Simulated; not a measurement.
# MoH2: from a guess to a relaxed structure

Where does this trial cell of MoH2 go when cell and atoms are let free?

Computed with an electronic-structure code (DFT PBE, scalar-relativistic, plane waves, PAW, unless a step's input says otherwise).

## Step 1: The structure to begin with

The structure is tetragonal, space group P-4m2 (No. 115). Conventional cell: a = 3.599 Å, b = 3.599 Å, c = 5.090 Å, α = 90.00°, β = 90.00°, γ = 90.00°. H (site symmetry 2mm) has 2 Mo at 2.20 Å in its first shell of neighbours. Mo (site symmetry -4m2) has 4 H at 2.20 Å in its first shell of neighbours.

Structure file:

```
H Mo
1.0
     3.59898    0.00000    0.00000
     0.00000    3.59898    0.00000
     0.00000    0.00000    5.08972
H Mo
2 1
Direct
  0.50000 0.00000 0.25000
  0.00000 0.50000 0.75000
  0.00000 0.00000 0.00000
```

The cell is invented: ordered vacancies on the cation sites of zinc blende (P-4m2, No. 115). The dimensions are guesses.

## Step 2: Probe: one point on a coarse mesh

File input.yaml:

```yaml
crystal:
  lattice:
    - [3.59897667, 0.0, 0.0]
    - [0.0, 3.59897667, 0.0]
    - [0.0, 0.0, 5.08972161]
  atoms:
    - { symbol: H, position: [0.5, 0.0, 0.25] }
    - { symbol: H, position: [0.0, 0.5, 0.75] }
    - { symbol: Mo, position: [0.0, 0.0, 0.0] }
basis:
  ecutwfc: 420
kpoints:
  mp_grid: { grid: [6, 6, 4] }
hamiltonian:
  xc: pbe
scf:
  occupations: { method: gaussian, width: 0.1 }
  lower_state_search: "off"
output:
  forces: true
  stress: true
  eigenvalues: true
```

Launch:

```bash
> dft run input.yaml --threads 1 --pin off --max-ram 2560MiB --backend cpu --events-out ev --progress --plain --runs-dir out
```

Output, cut to the lines that bear on the results:

```text
Warning: RAYON_NUM_THREADS=1 ignored (pool sized by the plan → 1); use --threads N
[...]
Pseudopotentials: kind: paw
Pseudopotential: H, paw, valence charge 1, recommended cutoff 420 eV (normal), H.paw
Pseudopotential: Mo, paw, valence charge 14, recommended cutoff 420 eV (normal), Mo.paw
Functional definition: PBE
[...]
Crystal: 3 atoms, lattice volume = 65.925 Å³
Basis set: ecut = 420 eV, 1281 PW (Γ), exchange–correlation on 50×50×72 points (8 copies of the dense FFT grid, shifted against one another)
Bands: 12, of which v1, the nominal top of the filled ones, is band 8 counted from 1 (7 counted from 0)
Symmetry: 8 space group operations
Space group: P-4m2 (ITA 115), of the structure as read, at distance tolerance 4.0e-5 Å
[...]
SCF converged after 7 iterations
Free energy (F): -4982.016675 eV
[...]
E sigma→0 (E₀):  -4981.999572 eV
Entropy (-TS):   -0.034208 eV (-11.403 meV/atom)
Fermi energy:    2.139007 eV
[...]
--- Forces (eV/Å), atoms counted from 1 ---
  atom   1  H      0.00000000     0.00000000    -1.33728924
  atom   2  H      0.00000000     0.00000000     1.33728924
  atom   3  Mo    -0.00000000     0.00000000     0.00000000
[...]
--- Stress (GPa, compression-positive) ---
      -20.148268       0.000000       0.000000
        0.000000     -20.148268       0.000000
        0.000000       0.000000     -10.246050
  P = ⅓ Tr σ = -16.8475 GPa (-168.475 kbar)
--- Band table (eV; the first three rows and the last of 30) ---
  k-point 0: bands = ["-59.1753", "-33.1875", "-33.1875", "-33.1348", "-2.7511", "-0.9594", "1.3081", "2.4023", "2.4023", "2.6688", "2.8414", "7.7312"]
[...]
```

Run time: 4.5 s. Hardware: 1 thread of Intel Xeon at 2.50GHz (Skylake/Cascade Lake), shared host; peak memory 0.34 GiB.

The probe gives pressure -16.8 GPa, largest force 1.34 eV/Å, gap on this mesh none (metal). A guess like this is first relaxed loosely on the coarse mesh.

## Step 3: Rough relaxation on the coarse mesh

Changes to input.yaml since step 2:

```diff
@@ -22 +22,6 @@
   eigenvalues: true
+relax:
+  adjacent_minimum: "off"
+  f_tol: 0.04
+  max_steps: 70
+  cell: { stress_tol: 0.4 }
```

Launch:

```bash
> dft run input.yaml --threads 1 --pin off --max-ram 2560MiB --backend cpu --events-out ev --progress --plain --runs-dir out
```

Output:

```text
Warning: RAYON_NUM_THREADS=1 ignored (pool sized by the plan → 1); use --threads N
Engine: dft, x86_64-unknown-linux-gnu
[... 4 set-up lines as earlier in the session ...]
  parameter kappa = 0.804
  parameter beta = 0.06672455060314922
  exchange = pbe_x(kappa = kappa, mu = beta*pi^2/3)
  correlation = pbe_c(beta = beta)
Crystal: 3 atoms, lattice volume = 65.925 Å³
Basis set: ecut = 420 eV, 1281 PW (Γ), exchange–correlation on 50×50×72 points (8 copies of the dense FFT grid, shifted against one another)
Bands: 12, of which v1, the nominal top of the filled ones, is band 8 counted from 1 (7 counted from 0)
[... 2 set-up lines as earlier in the session ...]
k-points: 30 of 144 (time reversal used)
Non-local potential: H, projectors of the file, l = 0: 2, l = 1: 1
Non-local potential: Mo, projectors of the file, l = 0: 3, l = 1: 2, l = 2: 2, l = 3: 1
PAW form: soft (Blöchl's): semilocal exchange-correlation on the pseudo side does not see the compensation charge
PAW one-centre angular grid: H, 110 points (default); XC on 64 Gauss nodes
PAW one-centre angular grid: Mo, 590 points (default); XC on 64 Gauss nodes
Initial density: superposition of atomic densities (neutral atoms: chi_scale 0, normalization atom), corrected by the library's trained network
Initial wavefunctions: pseudopotential atomic-orbital guess
Functional: x = pbe(κ = 0.804, μ = 0.2195149727645171), c = pbe(β = 0.06672455060314922)
SCF iter   1: F=—  HF=-4982.015573 eV  |F-HF|=—  |Δ(HF+E_count)|=         —  Δρ=6.21e-3  dr2=3.16e-2  ethr=1.77e-3  ⟨swp⟩=5.0  Hψ=1826  notcnv=0
preconditioner: auto → LDOS  [metal: Δε(μ)=0.032 eV  Ē_g=3.558 eV  σ=0.100 eV  W_gap=0.18  n_scr=14 (ndim 8)  ℏωp=12.9 eV  f_vac=0.131  D(μ)=6.80/eV (n_scr^D=98)  β→1.0]
SCF iter   2: F=—  HF=-4982.016291 eV  |F-HF|=—  |Δ(HF+E_count)|=   7.19e-4  Δρ=3.12e-3  dr2=4.60e-3  ethr=1.98e-4  ⟨swp⟩=2.6  Hψ=740  notcnv=0
SCF iter   3: F=—  HF=-4982.018054 eV  |F-HF|=—  |Δ(HF+E_count)|=   1.76e-3  Δρ=3.78e-3  dr2=7.65e-3  ethr=2.88e-5  ⟨swp⟩=2.9  Hψ=647  notcnv=0
SCF iter   4: F=—  HF=-4982.016548 eV  |F-HF|=—  |Δ(HF+E_count)|=   1.51e-3  Δρ=4.91e-4  dr2=1.90e-4  ethr=2.88e-5  ⟨swp⟩=2.0  Hψ=551  notcnv=0
SCF iter   5: F=—  HF=-4982.016652 eV  |F-HF|=—  |Δ(HF+E_count)|=   1.04e-4  Δρ=1.04e-4  dr2=8.36e-6  ethr=1.19e-6  ⟨swp⟩=2.0  Hψ=474  notcnv=0
SCF iter   6: F=—  HF=-4982.016675 eV  |F-HF|=—  |Δ(HF+E_count)|=   2.26e-5  Δρ=2.09e-5  dr2=4.91e-7  ethr=5.22e-8  ⟨swp⟩=2.0  Hψ=478  notcnv=0
SCF iter   7: F=-4982.016675 eV  HF=-4982.016675 eV  |F-HF|=1.10e-8  |Δ(HF+E_count)|=   5.33e-7  Δρ=3.67e-6  dr2=1.05e-8  ethr=6.25e-10  ⟨swp⟩=6.0  Hψ=1662  notcnv=0
SCF 1 converged in 7 iterations: F = -4982.016675 eV  dr2 = 1.05e-8
relax step   1: F+E_penalty+E_count = -4982.01667548 eV  Δ(F+E_penalty+E_count) = +0.000e0 eV  max|allowed force component| = 1.337e0 eV/Å  Δτ_max = 0.0000 Å  P = -16.848 GPa  Ω = 65.925 Å³  (7 SCF iters, dr2 threshold 1.00e-7 eV, accepted)
Crystal: 3 atoms, lattice volume = 58.252 Å³
Basis set: ecut = 420 eV, 1141 PW (Γ), exchange–correlation on 50×50×72 points (8 copies of the dense FFT grid, shifted against one another)
Initial density: handed on by an earlier stage of this run
Initial wavefunctions: those handed on with the density
iter 1 solved again at ethr=6.63e-4 eV; its pass at ethr=3.10e-3 eV (dr2=1.06e-1 eV) is discarded
SCF iter   1: F=—  HF=-4983.213079 eV  |F-HF|=—  |Δ(HF+E_count)|=         —  Δρ=1.30e-2  dr2=1.06e-1  ethr=6.63e-4  ⟨swp⟩=1.0  Hψ=2585  notcnv=0
preconditioner: auto → LDOS  [metal: Δε(μ)=0.050 eV  Ē_g=4.272 eV  σ=0.100 eV  W_gap=0.27  n_scr=6 (ndim 8)  ℏωp=13.8 eV  f_vac=0.097  D(μ)=5.40/eV (n_scr^D=58)  β→1.0]
SCF iter   2: F=—  HF=-4983.182104 eV  |F-HF|=—  |Δ(HF+E_count)|=   3.10e-2  Δρ=4.12e-3  dr2=4.56e-3  ethr=6.63e-4  ⟨swp⟩=2.0  Hψ=599  notcnv=0
SCF iter   3: F=—  HF=-4983.184583 eV  |F-HF|=—  |Δ(HF+E_count)|=   2.48e-3  Δρ=1.93e-3  dr2=1.67e-3  ethr=2.85e-5  ⟨swp⟩=2.8  Hψ=760  notcnv=0
SCF iter   4: F=—  HF=-4983.184279 eV  |F-HF|=—  |Δ(HF+E_count)|=   3.04e-4  Δρ=6.81e-4  dr2=2.56e-4  ethr=1.05e-5  ⟨swp⟩=2.0  Hψ=533  notcnv=0
SCF iter   5: F=—  HF=-4983.184235 eV  |F-HF|=—  |Δ(HF+E_count)|=   4.44e-5  Δρ=1.76e-4  dr2=1.58e-5  ethr=1.60e-6  ⟨swp⟩=2.5  Hψ=519  notcnv=0
SCF iter   6: F=—  HF=-4983.184235 eV  |F-HF|=—  |Δ(HF+E_count)|=   5.00e-8  Δρ=3.86e-5  dr2=9.16e-7  ethr=9.86e-8  ⟨swp⟩=2.3  Hψ=445  notcnv=0
SCF iter   7: F=-4983.184235 eV  HF=-4983.184235 eV  |F-HF|=5.45e-9  |Δ(HF+E_count)|=   4.47e-7  Δρ=8.25e-6  dr2=7.71e-8  ethr=1.87e-9  ⟨swp⟩=5.8  Hψ=1679  notcnv=0
SCF 2 converged in 7 iterations: F = -4983.184235 eV  dr2 = 7.71e-8
relax step   2: F+E_penalty+E_count = -4983.18423526 eV  Δ(F+E_penalty+E_count) = -1.168e0 eV  max|allowed force component| = 8.594e-1 eV/Å  Δτ_max = 0.1248 Å  P = -16.455 GPa  Ω = 58.252 Å³  energy of the carried Pulay correction = +2.874e-3 eV  (7 SCF iters, dr2 threshold 3.00e-7 eV, accepted)
Crystal: 3 atoms, lattice volume = 51.711 Å³
Basis set: ecut = 420 eV, 1017 PW (Γ), exchange–correlation on 50×50×72 points (8 copies of the dense FFT grid, shifted against one another)
iter 1 solved again at ethr=6.04e-4 eV; its pass at ethr=3.10e-3 eV (dr2=9.67e-2 eV) is discarded
SCF iter   1: F=—  HF=-4984.058833 eV  |F-HF|=—  |Δ(HF+E_count)|=         —  Δρ=1.27e-2  dr2=9.59e-2  ethr=6.04e-4  ⟨swp⟩=1.0  Hψ=2726  notcnv=0
preconditioner: auto → LDOS  [metal: Δε(μ)=0.051 eV  Ē_g=4.886 eV  σ=0.100 eV  W_gap=0.27  n_scr=6 (ndim 8)  ℏωp=14.6 eV  f_vac=0.095  D(μ)=3.98/eV (n_scr^D=36)  β→1.0]
SCF iter   2: F=—  HF=-4984.030886 eV  |F-HF|=—  |Δ(HF+E_count)|=   2.79e-2  Δρ=3.69e-3  dr2=3.25e-3  ethr=5.99e-4  ⟨swp⟩=2.0  Hψ=598  notcnv=0
SCF iter   3: F=—  HF=-4984.032614 eV  |F-HF|=—  |Δ(HF+E_count)|=   1.73e-3  Δρ=1.18e-3  dr2=6.70e-4  ethr=2.03e-5  ⟨swp⟩=2.6  Hψ=724  notcnv=0
SCF iter   4: F=—  HF=-4984.032507 eV  |F-HF|=—  |Δ(HF+E_count)|=   1.07e-4  Δρ=4.03e-4  dr2=8.46e-5  ethr=4.19e-6  ⟨swp⟩=2.2  Hψ=571  notcnv=0
SCF iter   5: F=—  HF=-4984.032496 eV  |F-HF|=—  |Δ(HF+E_count)|=   1.04e-5  Δρ=1.02e-4  dr2=7.07e-6  ethr=5.29e-7  ⟨swp⟩=2.7  Hψ=588  notcnv=0
SCF iter   6: F=—  HF=-4984.032496 eV  |F-HF|=—  |Δ(HF+E_count)|=   3.98e-7  Δρ=2.46e-5  dr2=6.75e-7  ethr=4.42e-8  ⟨swp⟩=2.0  Hψ=503  notcnv=0
SCF iter   7: F=-4984.032496 eV  HF=-4984.032496 eV  |F-HF|=1.98e-8  |Δ(HF+E_count)|=   2.72e-7  Δρ=6.99e-6  dr2=5.31e-8  ethr=1.87e-9  ⟨swp⟩=5.1  Hψ=1495  notcnv=0
SCF 3 converged in 7 iterations: F = -4984.032496 eV  dr2 = 5.31e-8
relax step   3: F+E_penalty+E_count = -4984.03249635 eV  Δ(F+E_penalty+E_count) = -8.483e-1 eV  max|allowed force component| = 3.010e-1 eV/Å  Δτ_max = 0.0586 Å  P = -14.844 GPa  Ω = 51.711 Å³  energy of the carried Pulay correction = +5.622e-3 eV  (7 SCF iters, dr2 threshold 3.00e-7 eV, accepted)
[... 12 lines left out ...]
relax step   4: F+E_penalty+E_count = -4984.69640953 eV  Δ(F+E_penalty+E_count) = -6.639e-1 eV  max|allowed force component| = 2.756e-1 eV/Å  Δτ_max = 0.0016 Å  P = -12.055 GPa  Ω = 45.979 Å³  energy of the carried Pulay correction = +8.295e-3 eV  (7 SCF iters, dr2 threshold 3.00e-7 eV, accepted)
[... 11 lines left out ...]
relax step   5: F+E_penalty+E_count = -4985.30454619 eV  Δ(F+E_penalty+E_count) = -6.081e-1 eV  max|allowed force component| = 6.569e-1 eV/Å  Δτ_max = 0.0633 Å  P = -9.038 GPa  Ω = 40.991 Å³  energy of the carried Pulay correction = +1.085e-2 eV  (6 SCF iters, dr2 threshold 3.00e-7 eV, accepted)
[... 10 lines left out ...]
relax step   6: F+E_penalty+E_count = -4985.86116919 eV  Δ(F+E_penalty+E_count) = -5.566e-1 eV  max|allowed force component| = 4.585e-1 eV/Å  Δτ_max = 0.1131 Å  P = -5.766 GPa  Ω = 36.735 Å³  energy of the carried Pulay correction = +1.323e-2 eV  (5 SCF iters, dr2 threshold 3.00e-7 eV, accepted)
[... 12 lines left out ...]
relax step   7: F+E_penalty+E_count = -4986.05619049 eV  Δ(F+E_penalty+E_count) = -1.950e-1 eV  max|allowed force component| = 2.161e-2 eV/Å  Δτ_max = 0.1134 Å  P = +2.978 GPa  Ω = 32.759 Å³  energy of the carried Pulay correction = +1.562e-2 eV  (7 SCF iters, dr2 threshold 3.00e-7 eV, accepted)
[... 10 lines left out ...]
relax step   8: F+E_penalty+E_count = -4986.06554753 eV  Δ(F+E_penalty+E_count) = -9.357e-3 eV  max|allowed force component| = 1.380e-2 eV/Å  Δτ_max = 0.0068 Å  P = -0.830 GPa  Ω = 33.631 Å³  energy of the carried Pulay correction = +1.508e-2 eV  (5 SCF iters, dr2 threshold 3.00e-7 eV, accepted)
[... 9 lines left out ...]
relax step   9: F+E_penalty+E_count = -4986.06714477 eV  Δ(F+E_penalty+E_count) = -1.597e-3 eV  max|allowed force component| = 2.020e-3 eV/Å  Δτ_max = 0.0125 Å  P = -0.067 GPa  Ω = 33.204 Å³  energy of the carried Pulay correction = +1.535e-2 eV  (4 SCF iters, dr2 threshold 3.00e-7 eV, accepted)
Basis set: ecut = 420 eV, 661 PW (Γ), exchange–correlation on 36×36×72 points (8 copies of the dense FFT grid, shifted against one another)
Initial wavefunctions: pseudopotential atomic-orbital guess (no wavefunctions were taken with the density)
iter 1 solved again at ethr=1.44e-7 eV; its pass at ethr=3.10e-3 eV (dr2=2.31e-5 eV) is discarded
SCF iter   1: F=—  HF=-4986.062086 eV  |F-HF|=—  |Δ(HF+E_count)|=         —  Δρ=6.74e-4  dr2=1.57e-5  ethr=1.44e-7  ⟨swp⟩=3.1  Hψ=3048  notcnv=0
preconditioner: auto → LDOS  [metal: Δε(μ)=0.103 eV  Ē_g=6.935 eV  σ=0.100 eV  W_gap=0.45  n_scr=2 (ndim 8)  ℏωp=18.2 eV  f_vac=0.058  D(μ)=2.98/eV (n_scr^D=38)  β→1.0]
SCF iter   2: F=—  HF=-4986.062187 eV  |F-HF|=—  |Δ(HF+E_count)|=   1.01e-4  Δρ=5.53e-5  dr2=5.32e-7  ethr=9.79e-8  ⟨swp⟩=2.5  Hψ=597  notcnv=0
SCF iter   3: F=—  HF=-4986.062187 eV  |F-HF|=—  |Δ(HF+E_count)|=   1.37e-7  Δρ=1.68e-5  dr2=7.93e-8  ethr=3.32e-9  ⟨swp⟩=2.0  Hψ=597  notcnv=0
SCF iter   4: F=-4986.062187 eV  HF=-4986.062187 eV  |F-HF|=9.79e-10  |Δ(HF+E_count)|=   2.14e-8  Δρ=2.33e-6  dr2=1.76e-9  ethr=1.20e-11  ⟨swp⟩=3.6  Hψ=1574  notcnv=0
SCF 10 converged in 4 iterations: F = -4986.062187 eV  dr2 = 1.76e-9
relax step  10: F+E_penalty+E_count = -4986.06218720 eV  Δ(F+E_penalty+E_count) = +4.958e-3 eV  max|allowed force component| = 3.443e-3 eV/Å  Δτ_max = 0.0000 Å  P = -0.136 GPa  Ω = 33.204 Å³  stress off target by 2.18e-1 GPa  SCF on the basis re-selected at this cell (its energy is not comparable with the rows above)  (4 SCF iters)
basis re-selected at this cell: Δ(F+E_penalty+E_count) = +4.958e-3 eV, ΔP = -0.069 GPa vs the last step (what re-selecting the basis moved, of the pressure what is left beyond the Pulay correction that the steps carried, after the strain that the cell walked since its last selection, with what the two solves' SCF thresholds leave and, on support functions, any second-order correction that the steps lacked; it is no measure of the basis error at this ecutwfc). The dense FFT grid was sized anew with the basis: this SCF ran on 18×18×36 points, the steps before it on 25×25×36, so part of this shift can come from that change (see relax.cell in the input reference). This SCF's stress stands 2.18e-1 GPa from its target on what of the cell is left free (relax.cell.stress_tol is 4.00e-1 GPa) and its largest allowed force component is 3.44e-3 eV/Å (relax.f_tol is 4.00e-2 eV/Å): within both
SCF converged after 4 iterations
Free energy (F): -4986.062187 eV
Harris-Foulkes:  -4986.062187 eV  (|F-HF|=9.79e-10)
Internal energy: -4986.047296 eV  (E = F + TS)
E sigma→0 (E₀):  -4986.054742 eV
Entropy (-TS):   -0.014891 eV (-4.964 meV/atom)
Fermi energy:    8.962628 eV
--- Per-component energies (eV) ---
  E_band       = -221.172796
  E_kinetic    = 467.108789
  E_local      = -1744.477325  (includes V_loc(G=0)·N_el)
  E_nonlocal   = 146.669837
  E_hartree    = 652.758165
  E_xc         = -200.034614
  E_vxc        = -250.334205  (∫ρ·V_xc dr)
  E_paw        = -3202.605518  (= ΣΔE_a)
  E_vpaw       = -145.652070  (= ΣTr[D̂ρ^β])
  E_aug_tail   = -0.002238  (compensation charges beyond the density's cutoff)
  E_ewald      = -1105.464393
  E_smearing   = -0.014891  (= −TS)
  E_closure    = -0.000000  (closes the sum)
  Σ components = -4986.062187   (vs F -4986.062187, Δ=0.00e0)
--- Forces (eV/Å), atoms counted from 1 ---
  atom   1  H      0.00000000     0.00000000     0.00344251
  atom   2  H      0.00000000     0.00000000    -0.00344251
  atom   3  Mo    -0.00000000    -0.00000000    -0.00000000
  max |Σ_I F_I| component: 4.37e-16 eV/Å
--- Stress (GPa, compression-positive) ---
       -0.094328      -0.000000       0.000000
       -0.000000      -0.094328      -0.000000
        0.000000      -0.000000      -0.217863
  P = ⅓ Tr σ = -0.1355 GPa (-1.355 kbar)
--- Band table (eV; the first three rows and the last of 30) ---
  k-point 0: bands = ["-52.5319", "-26.6172", "-25.7854", "-25.7854", "1.0441", "3.4666", "5.0818", "6.4116", "10.5965", "10.5965", "12.6226", "14.8319"]
  k-point 1: bands = ["-52.5318", "-26.6178", "-25.7854", "-25.7854", "1.3397", "3.2330", "5.1115", "5.9898", "10.5876", "10.5876", "12.6226", "15.7850"]
  k-point 2: bands = ["-52.5318", "-26.6184", "-25.7854", "-25.7854", "1.8084", "2.8046", "5.1712", "5.6012", "10.5786", "10.5786", "12.6227", "17.2338"]
  k-point 29: bands = ["-52.1136", "-27.1211", "-27.1211", "-26.2163", "3.7865", "4.3927", "4.3927", "9.9511", "12.1612", "12.1612", "14.7968", "16.6119"]
--- Relaxed structure (9 steps of the walk, 9 accepted, 1 SCFs on fresh bases) ---
  F+E_penalty+E_count = -4986.06218720 eV   max|allowed force component| = 3.443e-3 eV/Å   (the final SCF, on the basis selected at the relaxed cell)
  cell:  # Å, volume = 33.2037 Å³
    - [2.5806208972992977, 2.745293631218873e-33, -1.0294851117070773e-33]
    - [2.745293631218873e-33, 2.5806208972992977, 0.0]
    - [-1.4559118051267544e-33, 0.0, 4.9858328840458865]
  atoms:
    - { symbol: H, position: [0.5, 8.552847072295026e-50, 0.27173442011329024] }
    - { symbol: H, position: [9.253335510423286e-35, 0.5, 0.7282655798867096] }
    - { symbol: Mo, position: [-1.0964645150001571e-33, -1.3205021528148546e-82, 4.544383390422296e-19] }
```

It took 54 s on 1 thread of Intel Xeon at 2.50GHz (Skylake/Cascade Lake), shared host; peak memory 0.36 GiB.

The steps of the relaxation:

```csv
step,energy from step 1 (eV/cell),largest force component (eV/Å),pressure (GPa),volume (Å³)
1,0.0000,1.3373,-16.85,65.93
2,-1.1676,0.8594,-16.45,58.25
3,-2.0158,0.3010,-14.84,51.71
4,-2.6797,0.2756,-12.06,45.98
5,-3.2879,0.6569,-9.04,40.99
6,-3.8445,0.4585,-5.77,36.74
7,-4.0395,0.0216,2.98,32.76
8,-4.0489,0.0138,-0.83,33.63
9,-4.0505,0.0020,-0.07,33.20
10,-4.0455,0.0034,-0.14,33.20
```

Step 1 is the start. Step 10 repeats the geometry before it on a plane-wave basis chosen anew for that cell, so its energy need not be comparable with the rows above.

|  | before | after | change |
| --- | --- | --- | --- |
| a (Å) | 3.599 | 2.581 | -28.3 % |
| b (Å) | 3.599 | 2.581 | -28.3 % |
| c (Å) | 5.090 | 4.986 | -2.0 % |
| volume (Å³/atom) | 21.98 | 11.07 | -49.6 % |
| shortest distance (Å) | 2.204 | 1.871 | -15.1 % |
| space group (0.01 Å) | P-4m2 | P-4m2 | same |

The run keeps the 8 symmetry operations of the start, so it could not have lowered the symmetry.

## Step 4: Spin check on a coarse mesh

File input.yaml:

```yaml
crystal:
  lattice:
    - [2.5806208973, 0.0, 0.0]
    - [0.0, 2.5806208973, 0.0]
    - [0.0, 0.0, 4.985832884]
  atoms:
    - { symbol: H, position: [0.5, 0.0, 0.2717344201] }
    - { symbol: H, position: [0.0, 0.5, 0.7282655799] }
    - { symbol: Mo, position: [0.0, 0.0, 0.0], spin: 1.0 }
basis:
  ecutwfc: 420
kpoints:
  mp_grid: { grid: [6, 6, 4] }
hamiltonian:
  xc: pbe
scf:
  occupations: { method: gaussian, width: 0.1 }
  lower_state_search: "off"
output:
  forces: true
  stress: true
  eigenvalues: true
  populations: true
magnetization:
  spin_polarized: true
```

Launch:

```bash
> dft run input.yaml --threads 1 --pin off --max-ram 2560MiB --backend cpu --events-out ev --progress --plain --runs-dir out
```

Output, cut to the lines that bear on the results:

```text
[...]
SCF converged after 15 iterations
Magnetization: 0.3150 μB (8.1575 up, 7.8425 down)
Absolute magnetization: 0.3327 μB (∫|ρ↑−ρ↓|, with the PAW one-centre terms)
Spin contamination: 0.0007 ħ² per cell (⟨S²⟩ above its minimum at these occupations)
Per-site moments (μB) at R_I (Å): [(0.0029122294192782585, 0.7717658726176186), (0.0029122294192782732, 0.7717658726176188), (0.1360727300937622, 0.7717658726176186)]
[...]
  P = ⅓ Tr σ = -0.0665 GPa (-0.665 kbar)
--- Band table (eV; the first three rows and the last of 60) ---
  k-point 0 ↑: bands = ["-52.6044", "-26.7333", "-25.8520", "-25.8520", "1.0100", "3.4392", "5.0255", "6.3517", "10.4649", "10.4649", "12.5653", "14.7730", "19.3549"]
[...]
--- Löwdin populations: 3 sites ---
  site symbol       q [e]    m [muB]
     0      H      1.0748    -0.0063
     1      H      1.0748    -0.0063
     2     Mo     13.7610     0.3243
  spilling = 0.005591 (of n_electrons = 16.000000)
```

Run time: 10 s. Hardware: 1 thread of Intel Xeon at 2.50GHz (Skylake/Cascade Lake), shared host; peak memory 0.31 GiB.

Per atom:

| atom | moment in the atom's sphere (μB) | Löwdin electrons |
| --- | --- | --- |
| H1 | 0.00 | 1.07 |
| H2 | 0.00 | 1.07 |
| Mo3 | 0.14 | 13.76 |

The same cell is solved with trial moments on Mo. The largest site moment that stays is 0.14 μB and the cell's total 0.32 μB. The workflow keeps spin only above 0.25 μB on a site, so the next run goes without spin, although a moment survived, so a magnetic state may lie a little lower.

[end of part 1 of 3]
